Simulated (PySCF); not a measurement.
# C3H8BFS: core binding energies at several levels of theory, part 2 of 4

PySCF 2.14.0. Atoms count from 0.

**5. Core holes by ΔSCF: PBE0, X2C**

Job settings and geometry (Å):

```
{"job": {"kind": "xps", "xc": "PBE0"}, "charge": 0, "multiplicity": 1}
F      2.728560     0.629744    -0.389714
C      1.861739    -0.308745     0.063970
S      0.514990    -0.584660    -1.113477
B     -1.022657    -1.084566     0.305045
C     -1.181319     0.519147     0.497705
C     -0.494240     0.926378    -0.798473
H      2.369386    -1.280080     0.176157
H      1.438725     0.006809     1.029779
H     -0.507137    -1.786450     1.155751
H     -1.834364    -1.628536    -0.419415
H     -2.214020     0.893423     0.569820
H     -0.636102     0.911390     1.370768
H     -1.181632     0.971971    -1.655885
H      0.145154     1.822962    -0.814857
```

With the program's defaults for keys left out, this is: delta-SCF UKS PBE0, pcX-2 on the ionised atom, pcseg-1 elsewhere, spin-free X2C.

Standard output:

```text
ground state, core basis on atom 0 (F), 159 functions
  cycle   1  E = -642.61138058  |g| = 5.52e-01
  cycle   2  E = -642.56343527  |g| = 7.85e-01
  cycle   3  E = -642.67489320  |g| = 6.08e-02
  cycle   4  E = -642.67548669  |g| = 3.07e-02
  cycle   5  E = -642.67571163  |g| = 5.32e-03
  cycle   6  E = -642.67571698  |g| = 1.15e-03
  cycle   7  E = -642.67571816  |g| = 4.40e-04
  E(ground) = -642.67539388 Eh
hole in F 1s of atom 0
  cycle   1  E = -616.32913672  |g| = 2.59e+00
  cycle   2  E = -615.65114158  |g| = 2.35e+00
  cycle   3  E = -616.94179042  |g| = 7.10e-01
  cycle   4  E = -617.16800210  |g| = 3.56e-01
  cycle   5  E = -617.23318493  |g| = 5.73e-02
  cycle   6  E = -617.23445397  |g| = 2.83e-02
  cycle   7  E = -617.23491700  |g| = 3.77e-03
  cycle   8  E = -617.23492214  |g| = 1.93e-03
  cycle   9  E = -617.23492544  |g| = 4.24e-04
  E(ion) = -617.23453196 Eh   <S^2> = 0.7558   hole on atom = 1.000   binding energy = 692.281 eV
ground state, core basis on atom 1 (C), 159 functions
  cycle   1  E = -642.62802868  |g| = 8.87e-02
  cycle   2  E = -642.62715186  |g| = 1.00e-01
  cycle   3  E = -642.62873939  |g| = 1.60e-02
  cycle   4  E = -642.62877990  |g| = 1.78e-03
  cycle   5  E = -642.62878173  |g| = 3.79e-04
  E(ground) = -642.62829519 Eh
hole in C 1s of atom 1
  cycle   1  E = -631.28062947  |g| = 1.51e+00
  cycle   2  E = -628.02069340  |g| = 2.68e+00
  cycle   3  E = -631.47865980  |g| = 8.45e-01
  cycle   4  E = -631.78957827  |g| = 3.66e-01
  cycle   5  E = -631.83589421  |g| = 1.12e-01
  cycle   6  E = -631.83979296  |g| = 3.66e-02
  cycle   7  E = -631.84041040  |g| = 7.89e-03
  cycle   8  E = -631.84044864  |g| = 3.73e-03
  cycle   9  E = -631.84045843  |g| = 1.26e-03
  cycle  10  E = -631.84045967  |g| = 6.69e-04
  cycle  11  E = -631.84046028  |g| = 2.43e-04
  E(ion) = -631.84010800 Eh   <S^2> = 0.7681   hole on atom = 1.000   binding energy = 293.562 eV
ground state, core basis on atom 2 (S), 170 functions
  cycle   1  E = -642.76399479  |g| = 2.77e-01
  cycle   2  E = -642.76403668  |g| = 3.76e-02
  cycle   3  E = -642.76397334  |g| = 3.55e-02
  cycle   4  E = -642.76423387  |g| = 6.04e-03
  cycle   5  E = -642.76424083  |g| = 1.24e-03
  cycle   6  E = -642.76424204  |g| = 1.96e-04
  E(ground) = -642.76412096 Eh
hole in S 1s of atom 2
  cycle   1  E = -550.58403323  |g| = 5.14e+00
  cycle   2  E = -550.76985949  |g| = 2.21e+00
  cycle   3  E = -551.27181998  |g| = 1.02e+00
  cycle   4  E = -551.75553526  |g| = 2.95e-01
  cycle   5  E = -551.79153850  |g| = 1.16e-01
  cycle   6  E = -551.79654842  |g| = 2.03e-02
  cycle   7  E = -551.79668005  |g| = 1.04e-02
  cycle   8  E = -551.79673066  |g| = 1.04e-03
  cycle   9  E = -551.79672982  |g| = 5.16e-04
  cycle  10  E = -551.79673057  |g| = 1.84e-04
  E(ion) = -551.79657548 Eh   <S^2> = 0.7518   hole on atom = 1.000   binding energy = 2475.353 eV
hole in S 2p of atom 2
  cycle   1  E = -636.07472366  |g| = 1.53e+00
  cycle   2  E = -635.91410175  |g| = 1.32e+00
  cycle   3  E = -636.46256577  |g| = 3.11e-01
  cycle   4  E = -636.50737977  |g| = 1.20e-01
  cycle   5  E = -636.51183500  |g| = 4.74e-02
  cycle   6  E = -636.51275864  |g| = 7.38e-03
  cycle   7  E = -636.51278432  |g| = 1.43e-03
  cycle   8  E = -636.51278502  |g| = 3.59e-04
  E(ion) = -636.51262539 Eh   <S^2> = 0.7525   hole on atom = 1.001   binding energy = 170.112 eV
  2p3/2 = 169.791 eV   2p1/2 = 171.014 eV
ground state, core basis on atom 3 (B), 159 functions
  cycle   1  E = -642.61827763  |g| = 4.60e-02
  cycle   2  E = -642.61827042  |g| = 1.55e-02
  cycle   3  E = -642.61828100  |g| = 1.45e-02
  cycle   4  E = -642.61833810  |g| = 1.67e-03
  cycle   5  E = -642.61834061  |g| = 2.96e-04
  E(ground) = -642.61788307 Eh
hole in B 1s of atom 3
  cycle   1  E = -635.04820446  |g| = 1.17e+00
  cycle   2  E = -634.33597466  |g| = 1.52e+00
  cycle   3  E = -635.40309676  |g| = 3.48e-01
  cycle   4  E = -635.46407368  |g| = 1.57e-01
  cycle   5  E = -635.47902341  |g| = 3.55e-02
  cycle   6  E = -635.47970905  |g| = 1.28e-02
  cycle   7  E = -635.47981190  |g| = 3.96e-03
  cycle   8  E = -635.47983699  |g| = 2.34e-03
  cycle   9  E = -635.47985300  |g| = 1.46e-03
  cycle  10  E = -635.47985812  |g| = 6.39e-04
  cycle  11  E = -635.47985843  |g| = 1.75e-04
  E(ion) = -635.47942560 Eh   <S^2> = 0.7809   hole on atom = 1.000   binding energy = 194.247 eV
ground state, core basis on atom 4 (C), 159 functions
  cycle   1  E = -642.62454427  |g| = 5.80e-02
  cycle   2  E = -642.62453499  |g| = 1.37e-02
  cycle   3  E = -642.62451864  |g| = 1.54e-02
  cycle   4  E = -642.62458077  |g| = 1.25e-03
  cycle   5  E = -642.62458099  |g| = 1.84e-04
  E(ground) = -642.62418077 Eh
hole in C 1s of atom 4
  cycle   1  E = -631.42040579  |g| = 1.52e+00
  cycle   2  E = -630.99885786  |g| = 1.64e+00
  cycle   3  E = -631.95050637  |g| = 2.64e-01
  cycle   4  E = -631.97795727  |g| = 7.79e-02
  cycle   5  E = -631.98129564  |g| = 2.63e-02
  cycle   6  E = -631.98168091  |g| = 5.21e-03
  cycle   7  E = -631.98169653  |g| = 2.35e-03
  cycle   8  E = -631.98170121  |g| = 8.47e-04
  cycle   9  E = -631.98170103  |g| = 5.38e-04
  cycle  10  E = -631.98170177  |g| = 1.36e-04
  E(ion) = -631.98130044 Eh   <S^2> = 0.7632   hole on atom = 1.000   binding energy = 289.608 eV
ground state, core basis on atom 5 (C), 159 functions
  cycle   1  E = -642.62581951  |g| = 5.88e-02
  cycle   2  E = -642.62580323  |g| = 1.77e-02
  cycle   3  E = -642.62579795  |g| = 1.80e-02
  cycle   4  E = -642.62587823  |g| = 1.55e-03
  cycle   5  E = -642.62587738  |g| = 2.72e-04
  E(ground) = -642.62572533 Eh
hole in C 1s of atom 5
  cycle   1  E = -631.35054220  |g| = 1.52e+00
  cycle   2  E = -630.62190074  |g| = 1.86e+00
  cycle   3  E = -631.87190318  |g| = 3.26e-01
  cycle   4  E = -631.91553315  |g| = 1.05e-01
  cycle   5  E = -631.92114767  |g| = 3.27e-02
  cycle   6  E = -631.92168019  |g| = 8.40e-03
  cycle   7  E = -631.92171621  |g| = 3.24e-03
  cycle   8  E = -631.92172539  |g| = 1.69e-03
  cycle   9  E = -631.92172987  |g| = 6.45e-04
  cycle  10  E = -631.92173008  |g| = 2.46e-04
  E(ion) = -631.92147104 Eh   <S^2> = 0.7697   hole on atom = 1.000   binding energy = 291.278 eV
```

Wall time 39 s (1 thread of Intel Xeon 6975P-C, shared host); peak memory 0.68 GiB.

The holes in one table. −ε is the ground-state orbital energy:

| hole | stands for | environment | ΔSCF (eV; 2p as the shell's mean) | −ε (eV) | ⟨S²⟩ |
| --- | --- | --- | --- | --- | --- |
| F1s on F0 | F0 | fluorine on an sp3 carbon | 692.28 | 675.1 | 0.756 |
| C1s on C1 | C1 | sp3 CH2 bonded to F and S | 293.56 | 281.8 | 0.768 |
| S1s on S2 | S2 | sulfur bonded to 2 C, B, in a 4-membered ring | 2475.35 | 2431.0 | 0.752 |
| S2p on S2 | S2 | sulfur bonded to 2 C, B, in a 4-membered ring | 170.20 | 162.7 | 0.752 |
| B1s on B3 | B3 | boron bonded to C, S, 2 H, in a 4-membered ring | 194.25 | 183.9 | 0.781 |
| C1s on C4 | C4 | sp3 CH2 bonded to B | 289.61 | 277.9 | 0.763 |
| C1s on C5 | C5 | sp3 CH2 bonded to S | 291.28 | 279.8 | 0.770 |

With the spin-orbit splitting: S2 2p3/2 169.79, 2p1/2 171.01 eV. The table gives each 2p level as the mean over the whole 2p shell (two parts 2p3/2, one part 2p1/2), which differs a little from the single hole in the log.

**6. Core-electron binding energies: PBE, X2C**

Same as in step 5 but for these lines:

```diff
@@ -1,2 +1,2 @@
-{"job": {"kind": "xps", "xc": "PBE0"}, "charge": 0, "multiplicity": 1}
+{"job": {"kind": "xps", "xc": "PBE"}, "charge": 0, "multiplicity": 1}
 F      2.728560     0.629744    -0.389714
```

Method: delta-SCF UKS PBE, pcX-2 on the ionised atom, pcseg-1 elsewhere, spin-free X2C.

Standard output:

```text
ground state, core basis on atom 0 (F), 159 functions
  cycle   1  E = -642.52741314  |g| = 6.32e-01
  cycle   2  E = -642.31437690  |g| = 1.18e+00
  cycle   3  E = -642.61906964  |g| = 1.16e-01
  cycle   4  E = -642.62183356  |g| = 5.51e-02
  cycle   5  E = -642.62255948  |g| = 1.26e-02
  cycle   6  E = -642.62259986  |g| = 4.43e-03
  cycle   7  E = -642.62260679  |g| = 1.17e-03
  cycle   8  E = -642.62260642  |g| = 3.16e-04
  E(ground) = -642.62218070 Eh
hole in F 1s of atom 0
  cycle   1  E = -616.28121453  |g| = 2.61e+00
  cycle   2  E = -614.20398105  |g| = 2.83e+00
  cycle   3  E = -616.16213943  |g| = 1.26e+00
  cycle   4  E = -617.09188593  |g| = 4.57e-01
  cycle   5  E = -617.17673051  |g| = 1.66e-01
  cycle   6  E = -617.18625127  |g| = 1.01e-01
  cycle   7  E = -617.19177392  |g| = 8.52e-03
  cycle   8  E = -617.19180883  |g| = 3.96e-03
  cycle   9  E = -617.19181727  |g| = 1.16e-03
  cycle  10  E = -617.19181818  |g| = 2.51e-04
  E(ion) = -617.19129885 Eh   <S^2> = 0.7549   hole on atom = 1.000   binding energy = 692.010 eV
ground state, core basis on atom 1 (C), 159 functions
  cycle   1  E = -642.57505904  |g| = 9.62e-02
  cycle   2  E = -642.57293809  |g| = 1.29e-01
  cycle   3  E = -642.57559405  |g| = 3.21e-02
  cycle   4  E = -642.57576760  |g| = 4.65e-03
  cycle   5  E = -642.57577442  |g| = 9.28e-04
  cycle   6  E = -642.57577480  |g| = 2.18e-04
  E(ground) = -642.57511885 Eh
hole in C 1s of atom 1
  cycle   1  E = -631.24539130  |g| = 1.52e+00
  cycle   2  E = -625.83686016  |g| = 3.27e+00
  cycle   3  E = -631.10278686  |g| = 1.13e+00
  cycle   4  E = -631.68210805  |g| = 5.59e-01
  cycle   5  E = -631.78579524  |g| = 2.22e-01
  cycle   6  E = -631.80429236  |g| = 7.93e-02
  cycle   7  E = -631.80719644  |g| = 2.03e-02
  cycle   8  E = -631.80737358  |g| = 9.53e-03
  cycle   9  E = -631.80742665  |g| = 2.11e-03
  cycle  10  E = -631.80742947  |g| = 6.91e-04
  cycle  11  E = -631.80742947  |g| = 2.81e-04
  E(ion) = -631.80694929 Eh   <S^2> = 0.7644   hole on atom = 1.000   binding energy = 293.017 eV
ground state, core basis on atom 2 (S), 170 functions
  cycle   1  E = -642.71190145  |g| = 3.54e-01
  cycle   2  E = -642.71172206  |g| = 6.18e-02
  cycle   3  E = -642.71102340  |g| = 7.81e-02
  cycle   4  E = -642.71223379  |g| = 1.49e-02
  cycle   5  E = -642.71227970  |g| = 3.92e-03
  cycle   6  E = -642.71228453  |g| = 7.66e-04
  cycle   7  E = -642.71228522  |g| = 2.01e-04
  E(ground) = -642.71208237 Eh
hole in S 1s of atom 2
  cycle   1  E = -550.57433875  |g| = 5.18e+00
  cycle   2  E = -548.79177283  |g| = 3.08e+00
  cycle   3  E = -547.22672171  |g| = 2.56e+00
  cycle   4  E = -551.74611514  |g| = 2.94e-01
  cycle   5  E = -551.72460455  |g| = 3.69e-01
  cycle   6  E = -551.79374959  |g| = 5.72e-02
  cycle   7  E = -551.79525931  |g| = 2.12e-02
  cycle   8  E = -551.79548522  |g| = 2.79e-03
  cycle   9  E = -551.79548894  |g| = 9.67e-04
  cycle  10  E = -551.79548977  |g| = 3.52e-04
  E(ion) = -551.79524222 Eh   <S^2> = 0.7514   hole on atom = 1.000   binding energy = 2473.973 eV
hole in S 2p of atom 2
  cycle   1  E = -636.03623391  |g| = 1.54e+00
  cycle   2  E = -634.55761651  |g| = 2.10e+00
  cycle   3  E = -636.19718527  |g| = 6.78e-01
  cycle   4  E = -636.44896758  |g| = 2.53e-01
  cycle   5  E = -636.46473359  |g| = 1.65e-01
  cycle   6  E = -636.47659373  |g| = 3.24e-02
  cycle   7  E = -636.47703710  |g| = 9.86e-03
  cycle   8  E = -636.47708254  |g| = 2.41e-03
  cycle   9  E = -636.47708486  |g| = 1.29e-03
  cycle  10  E = -636.47708567  |g| = 2.13e-04
  E(ion) = -636.47683331 Eh   <S^2> = 0.7515   hole on atom = 1.001   binding energy = 169.670 eV
  2p3/2 = 169.363 eV   2p1/2 = 170.599 eV
ground state, core basis on atom 3 (B), 159 functions
  cycle   1  E = -642.56575841  |g| = 5.68e-02
  cycle   2  E = -642.56567895  |g| = 2.33e-02
  cycle   3  E = -642.56559868  |g| = 2.89e-02
  cycle   4  E = -642.56582615  |g| = 2.89e-03
  cycle   5  E = -642.56582841  |g| = 1.01e-03
  cycle   6  E = -642.56582882  |g| = 1.24e-04
  E(ground) = -642.56523087 Eh
hole in B 1s of atom 3
  cycle   1  E = -635.00731099  |g| = 1.18e+00
  cycle   2  E = -633.46521231  |g| = 1.97e+00
  cycle   3  E = -635.31863901  |g| = 4.55e-01
  cycle   4  E = -635.38852805  |g| = 3.18e-01
  cycle   5  E = -635.43990176  |g| = 7.47e-02
  cycle   6  E = -635.44246696  |g| = 2.82e-02
  cycle   7  E = -635.44288753  |g| = 7.49e-03
  cycle   8  E = -635.44290899  |g| = 3.70e-03
  cycle   9  E = -635.44291679  |g| = 1.49e-03
  cycle  10  E = -635.44291731  |g| = 6.00e-04
  cycle  11  E = -635.44291910  |g| = 2.55e-04
  E(ion) = -635.44235176 Eh   <S^2> = 0.7749   hole on atom = 1.000   binding energy = 193.823 eV
ground state, core basis on atom 4 (C), 159 functions
  cycle   1  E = -642.57174572  |g| = 7.26e-02
  cycle   2  E = -642.57162878  |g| = 2.58e-02
  cycle   3  E = -642.57142107  |g| = 3.74e-02
  cycle   4  E = -642.57180278  |g| = 3.70e-03
  cycle   5  E = -642.57180664  |g| = 6.64e-04
  cycle   6  E = -642.57180489  |g| = 1.40e-04
  E(ground) = -642.57127507 Eh
hole in C 1s of atom 4
  cycle   1  E = -631.38005252  |g| = 1.53e+00
  cycle   2  E = -630.30039954  |g| = 2.09e+00
  cycle   3  E = -631.87470024  |g| = 3.74e-01
  cycle   4  E = -631.91031759  |g| = 2.27e-01
  cycle   5  E = -631.94060379  |g| = 6.38e-02
  cycle   6  E = -631.94272320  |g| = 1.34e-02
  cycle   7  E = -631.94280073  |g| = 5.01e-03
  cycle   8  E = -631.94281287  |g| = 1.45e-03
  cycle   9  E = -631.94281549  |g| = 5.97e-04
  cycle  10  E = -631.94281472  |g| = 1.86e-04
  E(ion) = -631.94228023 Eh   <S^2> = 0.7607   hole on atom = 1.000   binding energy = 289.230 eV
ground state, core basis on atom 5 (C), 159 functions
  cycle   1  E = -642.57256739  |g| = 7.31e-02
  cycle   2  E = -642.57242486  |g| = 2.97e-02
  cycle   3  E = -642.57223273  |g| = 4.01e-02
  cycle   4  E = -642.57264054  |g| = 4.14e-03
  cycle   5  E = -642.57264546  |g| = 8.23e-04
  cycle   6  E = -642.57264516  |g| = 1.81e-04
  E(ground) = -642.57244421 Eh
hole in C 1s of atom 5
  cycle   1  E = -631.31222260  |g| = 1.53e+00
  cycle   2  E = -629.66306570  |g| = 2.37e+00
  cycle   3  E = -631.78250217  |g| = 4.54e-01
  cycle   4  E = -631.84256403  |g| = 2.87e-01
  cycle   5  E = -631.88003244  |g| = 9.49e-02
  cycle   6  E = -631.88397412  |g| = 1.91e-02
  cycle   7  E = -631.88414127  |g| = 8.15e-03
  cycle   8  E = -631.88417113  |g| = 2.42e-03
  cycle   9  E = -631.88417464  |g| = 5.97e-04
  cycle  10  E = -631.88417409  |g| = 3.14e-04
  E(ion) = -631.88381935 Eh   <S^2> = 0.7651   hole on atom = 1.000   binding energy = 290.852 eV
```

It took 22 s on 1 thread of Intel Xeon 6975P-C, shared host; peak memory 0.69 GiB.

The holes in one table. −ε is the ground-state orbital energy:

```
     hole  stands for                                      environment  ΔSCF (eV; 2p as the shell's mean)  −ε (eV)   ⟨S²⟩
F1s on F0          F0                        fluorine on an sp3 carbon                             692.01    661.1  0.755
C1s on C1          C1                        sp3 CH2 bonded to F and S                             293.02    272.4  0.764
S1s on S2          S2    sulfur bonded to 2 C, B, in a 4-membered ring                            2473.97   2404.2  0.751
S2p on S2          S2    sulfur bonded to 2 C, B, in a 4-membered ring                             169.77    156.0  0.752
B1s on B3          B3  boron bonded to C, S, 2 H, in a 4-membered ring                             193.82    176.3  0.775
C1s on C4          C4                              sp3 CH2 bonded to B                             289.23    268.7  0.761
C1s on C5          C5                              sp3 CH2 bonded to S                             290.85    270.5  0.765
```

With the spin-orbit splitting: S2 2p3/2 169.36, 2p1/2 170.60 eV. The table gives each 2p level as the mean over the whole 2p shell (two parts 2p3/2, one part 2p1/2), which differs a little from the single hole in the log.

(Continued in part 3 of 4.)
